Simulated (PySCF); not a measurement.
**One shape, several levels: TiBrClF2 (SMILES [F][Ti]([F])([Cl])[Br])**

Aim: a comparison of 6 runs (HF/3-21G, HF/def2-SVP, B3LYP/pcseg-1, B3LYP/6-31G*, M06-2X/def2-TZVP, CCSD(T)/STO-3G) of TiBrClF2. Input form: a Python script.

Program for the calculation: PySCF 2.14.0.

## Step 1: Starting point

TiBrClF2: 5 atoms, total charge 0, spin state singlet. SMILES: `[F][Ti]([F])([Cl])[Br]`. The shape is that of a PBE0-D4/def2-TZVP optimisation.

Bond lengths: F1–Ti2 1.733 Å, Ti2–F3 1.733 Å, Ti2–Cl4 2.169 Å, Ti2–Br5 2.326 Å. Angles: F1–Ti2–F3 109.2°, F1–Ti2–Cl4 109.6°, F1–Ti2–Br5 109.4°, F3–Ti2–Cl4 109.6°, F3–Ti2–Br5 109.4°, Cl4–Ti2–Br5 109.7°.

## Step 2: Energy and gradient at HF/3-21G (run 1)

The input, job.py:

```python
from pyscf import gto

mol = gto.Mole()
mol.atom = '''
F     -0.057300    -0.294300     1.771900
Ti     0.065800    -0.100000     0.054100
F      1.426000    -1.003300    -0.527100
Cl    -1.746200    -0.827100    -0.890900
Br     0.361500     2.151000    -0.449400
'''
mol.max_memory = 1860
mol.verbose = 4
mol.basis = '3-21g'
mol.build()

mf = mol.RHF()
mf.conv_tol = 1e-10
mf.kernel()
if not mf.converged:
    mf = mf.newton().run(mf.mo_coeff, mf.mo_occ)

e_final = mf.e_tot
print('E = %.10f Eh' % e_final)
grad = mf.nuc_grad_method().kernel()
mf.analyze()
```

On the command line:

```bash
$ OMP_NUM_THREADS=1 python job.py
```

The log of the run:

```text
PySCF version 2.14.0

[INPUT] num. atoms = 5
[INPUT] num. electrons = 92
[INPUT] charge = 0
[INPUT] spin (= nelec alpha-beta = 2S) = 0
[INPUT] symmetry False subgroup None
[INPUT] Mole.unit = angstrom
[INPUT] Symbol           X                Y                Z      unit          X                Y                Z       unit  Magmom
[INPUT]  1 F     -0.057300000000  -0.294300000000   1.771900000000 AA   -0.108281306938  -0.556146398459   3.348405720117 Bohr   0.0
[INPUT]  2 Ti     0.065800000000  -0.100000000000   0.054100000000 AA    0.124343978996  -0.188972612457   0.102234183339 Bohr   0.0
[INPUT]  3 F      1.426000000000  -1.003300000000  -0.527100000000 AA    2.694749453630  -1.895962220776  -0.996074640258 Bohr   0.0
[INPUT]  4 Cl    -1.746200000000  -0.827100000000  -0.890900000000 AA   -3.299839758716  -1.562992477628  -1.683557004375 Bohr   0.0
[INPUT]  5 Br     0.361500000000   2.151000000000  -0.449400000000 AA    0.683135994030   4.064800893939  -0.849242920380 Bohr   0.0

[... 71 lines left out ...]
DFT Exchange-Correlation Energy =     -178.173585281651413
[... 9 lines left out ...]
MO #8   energy= -26.2130290255413  occ= 2
[... 7 lines left out ...]
MO #16  energy= -7.99847203943667  occ= 2
[... 7 lines left out ...]
MO #24  energy= -3.11735454756554  occ= 2
[... 7 lines left out ...]
MO #32  energy= -1.5750816312918   occ= 2
[... 7 lines left out ...]
MO #40  energy= -0.660559080383064 occ= 2
[... 7 lines left out ...]
MO #48  energy= -0.0135216367192103 occ= 0
[... 7 lines left out ...]
MO #56  energy= 0.249117423473184  occ= 0
[... 7 lines left out ...]
MO #64  energy= 0.868267287106884  occ= 0
[... 7 lines left out ...]
MO #72  energy= 1.74737054039639   occ= 0
[... 7 lines left out ...]
MO #80  energy= 3.79186085971011   occ= 0
[... 49 lines left out ...]
pop of  3 Cl 3s           1.92891
pop of  3 Cl 4s           0.00270
pop of  3 Cl 2px          1.99987
pop of  3 Cl 2py          1.99993
pop of  3 Cl 2pz          1.99992
pop of  3 Cl 3px          1.76327
pop of  3 Cl 3py          1.88496
pop of  3 Cl 3pz          1.88068
pop of  3 Cl 4px          0.00189
pop of  3 Cl 4py          0.00139
pop of  3 Cl 4pz          0.00149
pop of  4 Br 1s           2.00000
pop of  4 Br 2s           1.99991
pop of  4 Br 3s           1.99954
pop of  4 Br 4s           1.94289
pop of  4 Br 5s           0.00542
pop of  4 Br 2px          1.99998
pop of  4 Br 2py          1.99997
pop of  4 Br 2pz          1.99998
pop of  4 Br 3px          1.99983
pop of  4 Br 3py          1.99978
pop of  4 Br 3pz          1.99983
pop of  4 Br 4px          1.90321
pop of  4 Br 4py          1.65373
pop of  4 Br 4pz          1.90385
pop of  4 Br 5px          0.00125
pop of  4 Br 5py          0.00163
pop of  4 Br 5pz          0.00132
pop of  4 Br 3dxy         1.99988
pop of  4 Br 3dyz         1.99988
pop of  4 Br 3dz^2        1.99991
pop of  4 Br 3dxz         1.99999
pop of  4 Br 3dx2-y2      1.99975
 ** Mulliken atomic charges  **
charge of    0F =     -0.45223
charge of    1Ti =      1.78070
charge of    2F =     -0.45225
charge of    3Cl =     -0.46469
charge of    4Br =     -0.41152
Dipole moment(X, Y, Z, Debye):  0.75943, -0.08025,  0.51543
```

Wall time 10 s (1 thread of Intel Xeon at 2.50GHz (Skylake/Cascade Lake), shared host); peak memory 0.16 GiB.

## Step 3: Energy and forces at HF/def2-SVP (run 2)

The input, run.py:

```python
import pyscf.grad
from pyscf import gto

mol = gto.M(
    atom=[
    ('F', (-0.057300, -0.294300, 1.771900)),
    ('Ti', (0.065800, -0.100000, 0.054100)),
    ('F', (1.426000, -1.003300, -0.527100)),
    ('Cl', (-1.746200, -0.827100, -0.890900)),
    ('Br', (0.361500, 2.151000, -0.449400)),
],
    verbose=3,
    basis='def2-svp',
    charge=0,
    max_memory=1860,
)

mf = mol.RHF()
mf.conv_tol = 1e-10
mf.kernel()
if not mf.converged:
    mf = mf.newton().run(mf.mo_coeff, mf.mo_occ)

etot = mf.e_tot
print(f'total energy: {etot:.8f} hartree')
grad = mf.Gradients().kernel()
mf.analyze()
```

On the command line:

```bash
$ OMP_NUM_THREADS=1 python run.py
```

The log of the run:

```text
converged SCF energy = -4078.70758197408
[... 18 lines left out ...]
MO #9   energy= -26.3225033845521  occ= 2
[... 9 lines left out ...]
MO #19  energy= -7.47492284815057  occ= 2
[... 9 lines left out ...]
MO #29  energy= -2.07632701803507  occ= 2
[... 9 lines left out ...]
MO #39  energy= -0.687670171056625 occ= 2
[... 9 lines left out ...]
MO #49  energy= 0.00700421685008601 occ= 0
[... 9 lines left out ...]
MO #59  energy= 0.626082785680891  occ= 0
[... 9 lines left out ...]
MO #69  energy= 0.920012831889983  occ= 0
[... 9 lines left out ...]
MO #79  energy= 1.37043793135946   occ= 0
[... 9 lines left out ...]
MO #89  energy= 1.8166721564425    occ= 0
[... 9 lines left out ...]
MO #99  energy= 3.47033466411222   occ= 0
[... 9 lines left out ...]
MO #109 energy= 4.09995352533195   occ= 0
[... 6 lines left out ...]
Dipole moment(X, Y, Z, Debye): -0.22799,  0.35899, -0.25722
```

Run time: 44 s. Hardware: 1 thread of Intel Xeon at 2.50GHz (Skylake/Cascade Lake), shared host; peak memory 0.26 GiB.

## Step 4: Energy and gradient at B3LYP/pcseg-1 (run 3)

The input, calc.py:

```python
import pyscf.grad
from pyscf import gto, dft

mol = gto.M(
    atom=[
    ('F', (-0.057300, -0.294300, 1.771900)),
    ('Ti', (0.065800, -0.100000, 0.054100)),
    ('F', (1.426000, -1.003300, -0.527100)),
    ('Cl', (-1.746200, -0.827100, -0.890900)),
    ('Br', (0.361500, 2.151000, -0.449400)),
],
    max_memory=1860,
    charge=0,
    spin=0,
    verbose=4,
    basis='pcseg-1',
)

calc0 = dft.RKS(mol, xc='b3lyp')
calc0.conv_tol = 1e-10
calc0.grids.level = 5
calc0.kernel()
if not calc0.converged:
    calc0 = calc0.newton().run(calc0.mo_coeff, calc0.mo_occ)

energy = calc0.e_tot
print('Final energy', energy)
grad = calc0.Gradients().kernel()
calc0.analyze()
```

On the command line:

```bash
$ OMP_NUM_THREADS=1 python calc.py
```

The log of the run:

```text
PySCF version 2.14.0

[INPUT] num. atoms = 5
[INPUT] num. electrons = 92
[INPUT] charge = 0
[INPUT] spin (= nelec alpha-beta = 2S) = 0
[INPUT] symmetry False subgroup None
[INPUT] Mole.unit = angstrom
[INPUT] Symbol           X                Y                Z      unit          X                Y                Z       unit  Magmom
[INPUT]  1 F     -0.057300000000  -0.294300000000   1.771900000000 AA   -0.108281306938  -0.556146398459   3.348405720117 Bohr   0.0
[INPUT]  2 Ti     0.065800000000  -0.100000000000   0.054100000000 AA    0.124343978996  -0.188972612457   0.102234183339 Bohr   0.0
[INPUT]  3 F      1.426000000000  -1.003300000000  -0.527100000000 AA    2.694749453630  -1.895962220776  -0.996074640258 Bohr   0.0
[INPUT]  4 Cl    -1.746200000000  -0.827100000000  -0.890900000000 AA   -3.299839758716  -1.562992477628  -1.683557004375 Bohr   0.0
[INPUT]  5 Br     0.361500000000   2.151000000000  -0.449400000000 AA    0.683135994030   4.064800893939  -0.849242920380 Bohr   0.0

[... 69 lines left out ...]
Final energy -4083.3996257514887
[... 24 lines left out ...]
MO #4   energy= -62.4588680672419  occ= 2
[... 9 lines left out ...]
MO #14  energy= -9.47615693517066  occ= 2
[... 9 lines left out ...]
MO #24  energy= -2.67321843441689  occ= 2
[... 9 lines left out ...]
MO #34  energy= -0.795289294371151 occ= 2
[... 9 lines left out ...]
MO #44  energy= -0.370010458981945 occ= 2
[... 9 lines left out ...]
MO #54  energy= 0.127033069274034  occ= 0
[... 9 lines left out ...]
MO #64  energy= 0.411374499038374  occ= 0
[... 9 lines left out ...]
MO #74  energy= 0.73743790254703   occ= 0
[... 9 lines left out ...]
MO #84  energy= 1.24143311861036   occ= 0
[... 9 lines left out ...]
MO #94  energy= 2.4132532634575    occ= 0
[... 9 lines left out ...]
MO #104 energy= 3.03677803578687   occ= 0
[... 73 lines left out ...]
pop of  3 Cl 4pz          0.00074
pop of  3 Cl 3dxy         0.00253
pop of  3 Cl 3dyz         0.00088
pop of  3 Cl 3dz^2        0.00139
pop of  3 Cl 3dxz         0.00294
pop of  3 Cl 3dx2-y2      0.00255
pop of  4 Br 1s           2.00000
pop of  4 Br 2s           1.99990
pop of  4 Br 3s           1.99941
pop of  4 Br 4s           1.94096
pop of  4 Br 5s           0.00210
pop of  4 Br 2px          1.99999
pop of  4 Br 2py          1.99999
pop of  4 Br 2pz          1.99999
pop of  4 Br 3px          1.99980
pop of  4 Br 3py          1.99977
pop of  4 Br 3pz          1.99980
pop of  4 Br 4px          1.83079
pop of  4 Br 4py          1.64296
pop of  4 Br 4pz          1.83346
pop of  4 Br 5px          0.00044
pop of  4 Br 5py          0.00106
pop of  4 Br 5pz          0.00050
pop of  4 Br 3dxy         1.99993
pop of  4 Br 3dyz         1.99993
pop of  4 Br 3dz^2        1.99994
pop of  4 Br 3dxz         1.99995
pop of  4 Br 3dx2-y2      1.99993
pop of  4 Br 4dxy         0.00346
pop of  4 Br 4dyz         0.00386
pop of  4 Br 4dz^2        0.00206
pop of  4 Br 4dxz         0.00030
pop of  4 Br 4dx2-y2      0.00580
 ** Mulliken atomic charges  **
charge of    0F =     -0.37558
charge of    1Ti =      1.30251
charge of    2F =     -0.37560
charge of    3Cl =     -0.28521
charge of    4Br =     -0.26612
Dipole moment(X, Y, Z, Debye): -0.10306,  0.51320, -0.22432
```

Run time: 2.6 min. Hardware: 1 thread of Intel Xeon at 2.50GHz (Skylake/Cascade Lake), shared host; peak memory 1 GiB.

Runs 4 to 5 aren't shown in full; the table further down has their settings and results.

## Step 5: A single-point energy at CCSD(T)/STO-3G (run 6)

The input, job.py:

```python
from pyscf import gto, scf, cc

mol = gto.M(
    atom='''
F     -0.108281    -0.556146     3.348406
Ti     0.124344    -0.188973     0.102234
F      2.694749    -1.895962    -0.996075
Cl    -3.299840    -1.562992    -1.683557
Br     0.683136     4.064801    -0.849243
''',
    max_memory=1860,
    unit='bohr',
    verbose=4,
    basis='sto-3g',
    charge=0,
)

mf = scf.RHF(mol)
mf.conv_tol = 1e-10
mf.kernel()
if not mf.converged:
    mf = mf.newton().run(mf.mo_coeff, mf.mo_occ)

mycc = cc.CCSD(mf, frozen=21)
mycc.kernel()
e_t = mycc.ccsd_t()
e_final = mycc.e_tot + e_t
print('E(%s) = %.9f' % ('CCSD(T)', e_final))
mf.analyze()
```

On the command line:

```bash
$ OMP_NUM_THREADS=1 python job.py
```

The log of the run:

```text
PySCF version 2.14.0

[INPUT] num. atoms = 5
[INPUT] num. electrons = 92
[INPUT] charge = 0
[INPUT] spin (= nelec alpha-beta = 2S) = 0
[INPUT] symmetry False subgroup None
[INPUT] Mole.unit = bohr
[INPUT] Symbol           X                Y                Z      unit          X                Y                Z       unit  Magmom
[INPUT]  1 F     -0.057299837576  -0.294299789144   1.771900148108 AA   -0.108281000000  -0.556146000000   3.348406000000 Bohr   0.0
[INPUT]  2 Ti     0.065800011115  -0.100000205079   0.054099902981 AA    0.124344000000  -0.188973000000   0.102234000000 Bohr   0.0
[INPUT]  3 F      1.425999759949  -1.003299883170  -0.527100190367 AA    2.694749000000  -1.895962000000  -0.996075000000 Bohr   0.0
[INPUT]  4 Cl    -1.746200127682  -0.827099747250  -0.890899997685 AA   -3.299840000000  -1.562992000000  -1.683557000000 Bohr   0.0
[INPUT]  5 Br     0.361500003159   2.151000056125  -0.449400042133 AA    0.683136000000   4.064801000000  -0.849243000000 Bohr   0.0

[... 76 lines left out ...]
Total Energy =                       -4035.572847978598475
[... 7 lines left out ...]
MO #1   energy= -484.47715092081   occ= 2
[... 5 lines left out ...]
MO #7   energy= -57.7516514114723  occ= 2
[... 5 lines left out ...]
MO #13  energy= -18.1224340823438  occ= 2
[... 5 lines left out ...]
MO #19  energy= -6.89743231011073  occ= 2
[... 5 lines left out ...]
MO #25  energy= -2.25098534578267  occ= 2
[... 5 lines left out ...]
MO #31  energy= -1.49137630100705  occ= 2
[... 5 lines left out ...]
MO #37  energy= -0.549862729783953 occ= 2
[... 5 lines left out ...]
MO #43  energy= -0.413477952986474 occ= 2
[... 5 lines left out ...]
MO #49  energy= 0.261926653164622  occ= 0
[... 5 lines left out ...]
MO #55  energy= 0.691398277485553  occ= 0
[... 24 lines left out ...]
pop of  1 Ti 3dx2-y2      0.36789
pop of  2 F 1s            1.99994
pop of  2 F 2s            1.90618
pop of  2 F 2px           1.75002
pop of  2 F 2py           1.78421
pop of  2 F 2pz           1.80728
pop of  3 Cl 1s           2.00000
pop of  3 Cl 2s           1.99979
pop of  3 Cl 3s           1.93788
pop of  3 Cl 2px          1.99971
pop of  3 Cl 2py          1.99990
pop of  3 Cl 2pz          1.99988
pop of  3 Cl 3px          1.74819
pop of  3 Cl 3py          1.87687
pop of  3 Cl 3pz          1.86044
pop of  4 Br 1s           2.00000
pop of  4 Br 2s           1.99996
pop of  4 Br 3s           1.99977
pop of  4 Br 4s           1.94974
pop of  4 Br 2px          2.00000
pop of  4 Br 2py          2.00000
pop of  4 Br 2pz          2.00000
pop of  4 Br 3px          1.99986
pop of  4 Br 3py          1.99934
pop of  4 Br 3pz          1.99985
pop of  4 Br 4px          1.88372
pop of  4 Br 4py          1.61667
pop of  4 Br 4pz          1.87639
pop of  4 Br 3dxy         1.99979
pop of  4 Br 3dyz         1.99972
pop of  4 Br 3dz^2        1.99978
pop of  4 Br 3dxz         1.99999
pop of  4 Br 3dx2-y2      1.99929
 ** Mulliken atomic charges  **
charge of    0F =     -0.24761
charge of    1Ti =      1.24175
charge of    2F =     -0.24762
charge of    3Cl =     -0.42265
charge of    4Br =     -0.32387
Dipole moment(X, Y, Z, Debye):  1.43785, -0.50935,  1.08544
```

It took 5.7 s on 1 thread of Intel Xeon at 2.50GHz (Skylake/Cascade Lake), shared host; peak memory 0.14 GiB.

## Step 6: The series

| run | level | integration grid | task | energy (Eh) | dipole moment (D) of the reference | HOMO energy (eV) | LUMO energy (eV) | wall time |
| --- | --- | --- | --- | --- | --- | --- | --- | --- |
| 1 | HF/3-21G | – | gradient | -4059.668501 | 0.92 | -12.37 | -0.47 | 10 s |
| 2 | HF/def2-SVP | – | gradient | -4078.707582 | 0.50 | -12.34 | -0.19 | 44 s |
| 3 | B3LYP/pcseg-1 | 5 | gradient | -4083.399626 | 0.57 | -9.17 | -4.19 | 2.6 min |
| 4 | B3LYP/6-31G* (spherical functions) | 5 | gradient | -4083.447160 | 0.27 | -8.98 | -3.85 | 2.3 min |
| 5 | M06-2X/def2-TZVP | 5 | gradient | -4083.795206 | 0.53 | -10.58 | -2.58 | 6.4 min |
| 6 | CCSD(T)/STO-3G | – | energy | -4035.783169 | 1.87 | -9.38 | 6.06 | 5.7 s |

## Step 7: Results

| quantity | value |
| --- | --- |
| run 6: total energy | -4035.78317 Eh |
| run 6: dipole moment (Hartree–Fock density) | 1.87 D |
| run 6: HOMO energy (Hartree–Fock orbitals) | -9.38 eV |
| run 6: LUMO energy (Hartree–Fock orbitals) | 6.06 eV |
| run 6: HOMO–LUMO gap (Hartree–Fock orbitals) | 15.44 eV |
| run 6: correlation energy (21 core orbitals frozen) | -210.3 mEh |
| run 6: (T) correction | -22.14 mEh |
| run 6: T1 diagnostic | 0.016 |

Over runs 1, 2, 3, 4, 5 the dipole moment (its size) runs from 0.27 D (B3LYP/6-31G*) to 0.92 D (HF/3-21G). The two ends differ in method and basis. Over runs 1, 2, 3, 4, 5 the HOMO–LUMO gap runs from 4.98 eV (B3LYP/pcseg-1) to 12.15 eV (HF/def2-SVP). Totals of different functionals can't be ranked against each other. In run 6 the basis is minimal, so the values are rough. All runs together took 12 min, the longest 6.4 min.
